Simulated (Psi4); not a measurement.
**UCCSD/def2-SVPD (density fitting, core potential, density fitting for correlation, qc module occ) run of InH2 (SMILES [InH2])**

Aim: the energy change on altering one bond length of InH2 at UCCSD/def2-SVPD (density fitting, core potential, density fitting for correlation, qc module occ), from 2 runs. 

Program for the calculation: Psi4 1.11.

1 further run of the same task is left out (set aside as unsound or not needed).

## 1. The molecule

InH2: 3 atoms, total charge 0, spin state doublet. As SMILES, `[InH2]`. The shape is that of a PBE0-D4/def2-TZVP optimisation.

Bond lengths: In1–H2 1.758 Å, In1–H3 1.758 Å. Angles: H2–In1–H3 120.6°.

## 2. A single-point energy at UCCSD/def2-SVPD (density fitting, core potential, density fitting for correlation, qc module occ)

File job.json:

```json
{
 "schema_name": "qcschema_input",
 "schema_version": 1,
 "molecule": {
  "schema_name": "qcschema_molecule",
  "schema_version": 2,
  "symbols": ["In", "H", "H"],
  "geometry": [0.72678867, -0.80388949, 0.28308097, 1.30636767, 2.39125944, 0.98568115, -2.05394332, -1.7098242, -1.29389548],
  "molecular_charge": 0,
  "molecular_multiplicity": 2
 },
 "driver": "energy",
 "model": {
  "method": "ccsd",
  "basis": "def2-SVPD"
 },
 "keywords": {
  "reference": "uhf",
  "scf_type": "df",
  "num_frozen_docc": 4,
  "cc_type": "df",
  "qc_module": "occ"
 }
}
```

On the command line:

```
$ psi4 --qcschema job.json -n 1 --memory 1600MB
```

stdout:

```text
[...]
    !!!  WARNING: ECP capability is in beta. Please check occupations closely.  !!!
[...]
  Running in cs symmetry.
[...]
  Nuclear repulsion =   12.814194973493310
[...]
  Multiplicity = 2
[...]
  Nalpha       = 12
  Nbeta        = 11
[...]
    Number of basis functions: 48
[...]
   @DF-UHF iter   1:  -190.28716252449283   -1.02352e+00   6.24378e-03 DIIS/ADIIS
[...]
   @DF-UHF iter  12:  -190.31895045508685   -1.42109e-12   4.04059e-09 DIIS
[...]
   @S^2 Observed:                7.579409245E-01
[...]
    Orbital Energies [Eh]
    ---------------------
    Alpha Occupied:
       1Ap    -5.388814     1App   -3.647717     2Ap    -3.642275
       3Ap    -3.637390     4Ap    -1.034855     2App   -1.030455
       3App   -1.026401     5Ap    -1.026274     6Ap    -1.021473
       7Ap    -0.549255     8Ap    -0.419454     9Ap    -0.284332
    Alpha Virtual:
       4App    0.012258    10Ap     0.053659    11Ap     0.098647
      12Ap     0.100845    13Ap     0.117451     5App    0.117712
       6App    0.119371    14Ap     0.163877    15Ap     0.178528
      16Ap     0.244295     7App    0.274169    17Ap     0.284492
      18Ap     0.329416     8App    0.347480    19Ap     0.361650
[...]
  @DF-UHF Final Energy:  -190.31895045508685
   => Energetics <=
    Nuclear Repulsion Energy =             12.8141949734933096
    One-Electron Energy =                -361.2393835353696545
    Two-Electron Energy =                 158.1062381067894762
    Total Energy =                       -190.3189504550868492
  UHF NO Occupations:
  HONO-2 :    7 Ap 1.9986942
  HONO-1 :    8 Ap 1.9976455
[...]
 Multipole Moments:
 ------------------------------------------------------------------------------------
     Multipole            Electronic (a.u.)      Nuclear  (a.u.)        Total (a.u.)
 ------------------------------------------------------------------------------------
 L = 1.  Multiply by 2.5417464519 to convert [e a0] to [Debye]
 Dipole X            :          2.0356557           -1.8881271            0.1475285
 Dipole Y            :         -1.9905590            1.8464449           -0.1441141
 Dipole Z            :          0.0000000            0.0000000            0.0000000
 Magnitude           :                                                    0.2062366
[...]
	DF-SCS-MP2 Total Energy (a.u.)     :  -190.40747948559587
	DF-SOS-MP2 Total Energy (a.u.)     :  -190.40930660589675
	DF-SCS(N)-MP2 Total Energy (a.u.)  :  -190.34600175807338
[...]
	DF-MP2 Total Energy (a.u.)         :  -190.40382524499415
[...]
	DF-CCSD Total Energy (a.u.)        :  -190.42456781804427
[...]
```

The result, in JSON:

```text
{
 "driver": "energy",
 "model": {
  "method": "ccsd",
  "basis": "def2-SVPD"
 },
 "success": true,
 "return_result": -190.42456781804427,
 "properties": {
  "calcinfo_nbasis": 48,
  "calcinfo_nmo": 48,
  "calcinfo_nalpha": 12,
  "calcinfo_nbeta": 11,
  "calcinfo_natom": 3,
  "nuclear_repulsion_energy": 12.81419497349331,
  "return_energy": -190.42456781804427,
  "scf_one_electron_energy": -361.23938353536965,
  "scf_two_electron_energy": 158.10623810678948,
  "scf_dipole_moment": [0.1475285463401721, -0.14411413236937953, 0.0],
  "scf_total_energy": -190.31895045508685,
  "scf_iterations": 12,
  "mp2_same_spin_correlation_energy": -0.015370058515085104,
  "mp2_opposite_spin_correlation_energy": -0.06950473139221838,
  "mp2_singles_energy": 0.0,
  "mp2_doubles_energy": -0.08487478990730347,
  "mp2_correlation_energy": -0.08487478990730324,
  "mp2_total_energy": -190.40382524499415,
  "ccsd_singles_energy": 0.0,
  "ccsd_doubles_energy": -0.10561736295741753,
  "ccsd_correlation_energy": -0.10561736295741753,
  "ccsd_total_energy": -190.42456781804427
 }
}
```

It took 12 s on 1 thread of Intel Xeon 6975P-C (Granite Rapids), shared host; peak memory 0.2 GiB.

## 3. The distorted shape at the same level

File calc.py:

```python
import psi4

psi4.set_memory('1600 MB')
psi4.set_num_threads(1)
psi4.set_output_file('run.log', False)

mol = psi4.geometry("""
0 2
In
H 1 1.758154
H 1 2.1099 2 120.56852
units angstrom
""")

psi4.set_options(dict(basis='def2-SVPD', reference='uhf', scf_type='df', num_frozen_docc=4, cc_type='df', qc_module='occ'))

energy_value, wavefunction = psi4.energy("ccsd", return_wfn=True)
print(f'ccsd energy: {energy_value:.10f} Eh')
```

On the command line:

```
$ python calc.py
```

run.log:

```text
[...]
    !!!  WARNING: ECP capability is in beta. Please check occupations closely.  !!!
[...]
  Running in cs symmetry.
[...]
  Nuclear repulsion =   11.744928241272669
[...]
  Multiplicity = 2
[...]
  Nalpha       = 12
  Nbeta        = 11
[...]
    Number of basis functions: 48
[...]
   @DF-UHF iter   1:  -190.27078333192725   -1.06884e+00   6.07251e-03 DIIS/ADIIS
[...]
   @DF-UHF iter  14:  -190.30344905053113   -3.72324e-12   8.04495e-09 DIIS
[...]
   @S^2 Observed:                7.868715877E-01
[...]
    Orbital Energies [Eh]
    ---------------------
    Alpha Occupied:
       1Ap    -5.396361     1App   -3.655054     2Ap    -3.650158
       3Ap    -3.644615     4Ap    -1.040960     2App   -1.037970
       3App   -1.033241     5Ap    -1.032278     6Ap    -1.027892
       7Ap    -0.533940     8Ap    -0.412456     9Ap    -0.295623
    Alpha Virtual:
       4App    0.010409    10Ap     0.052822    11Ap     0.081575
      12Ap     0.100169     5App    0.117253    13Ap     0.117360
       6App    0.119277    14Ap     0.165044    15Ap     0.177770
      16Ap     0.231637    17Ap     0.272361     7App    0.278054
      18Ap     0.341233     8App    0.342716    19Ap     0.344008
[...]
  @DF-UHF Final Energy:  -190.30344905053113
   => Energetics <=
    Nuclear Repulsion Energy =             11.7449282412726692
    One-Electron Energy =                -359.0039034269887566
    Two-Electron Energy =                 156.9555261351849822
    Total Energy =                       -190.3034490505311283
  UHF NO Occupations:
  HONO-2 :    7 Ap 1.9974933
  HONO-1 :    8 Ap 1.9842177
[...]
 Multipole Moments:
 ------------------------------------------------------------------------------------
     Multipole            Electronic (a.u.)      Nuclear  (a.u.)        Total (a.u.)
 ------------------------------------------------------------------------------------
 L = 1.  Multiply by 2.5417464519 to convert [e a0] to [Debye]
 Dipole X            :          3.2716528           -2.7523940            0.5192589
 Dipole Y            :          0.9280057           -1.0380178           -0.1100121
 Dipole Z            :          0.0000000            0.0000000            0.0000000
 Magnitude           :                                                    0.5307848
[...]
	DF-SCS-MP2 Total Energy (a.u.)     :  -190.39110330859154
	DF-SOS-MP2 Total Energy (a.u.)     :  -190.39325200249408
	DF-SCS(N)-MP2 Total Energy (a.u.)  :  -190.32857776106138
[...]
	DF-MP2 Total Energy (a.u.)         :  -190.38680592078643
[...]
	DF-CCSD Total Energy (a.u.)        :  -190.41043735885111
[...]
```

On the terminal:

```text
ccsd energy: -190.4104373589 Eh
```

Wall time 15 s (1 thread of Intel Xeon 6975P-C (Granite Rapids), shared host); peak memory 0.2 GiB.

## 4. What came out

Level: UCCSD/def2-SVPD (density fitting, core potential, density fitting for correlation, qc module occ), 4 core orbitals frozen.

| quantity | value |
| --- | --- |
| first shape: total energy | -190.42457 Eh |
| first shape: HOMO energy (Hartree–Fock orbitals) (highest over α and β) | -7.74 eV |
| first shape: LUMO energy (Hartree–Fock orbitals) (lowest over α and β) | 0.33 eV |
| first shape: correlation energy (4 core orbitals frozen) | -105.6 mEh |
| first shape: ⟨S²⟩ of the reference determinant | 0.758 |
| distorted shape: total energy | -190.41044 Eh |
| distorted shape: HOMO energy (Hartree–Fock orbitals) (highest over α and β) | -8.04 eV |
| distorted shape: LUMO energy (Hartree–Fock orbitals) (lowest over α and β) | 0.28 eV |
| distorted shape: correlation energy (4 core orbitals frozen) | -107.0 mEh |
| distorted shape: ⟨S²⟩ of the reference determinant | 0.787 |
| energy change with the In1–H3 bond stretched from 1.758 to 2.110 Å | 0.385 eV |

In words: With the In1–H3 bond stretched from 1.758 to 2.110 Å the energy rises by 0.38 eV (37.1 kJ/mol). The first shape isn't relaxed at this level, so the change isn't measured from a minimum.
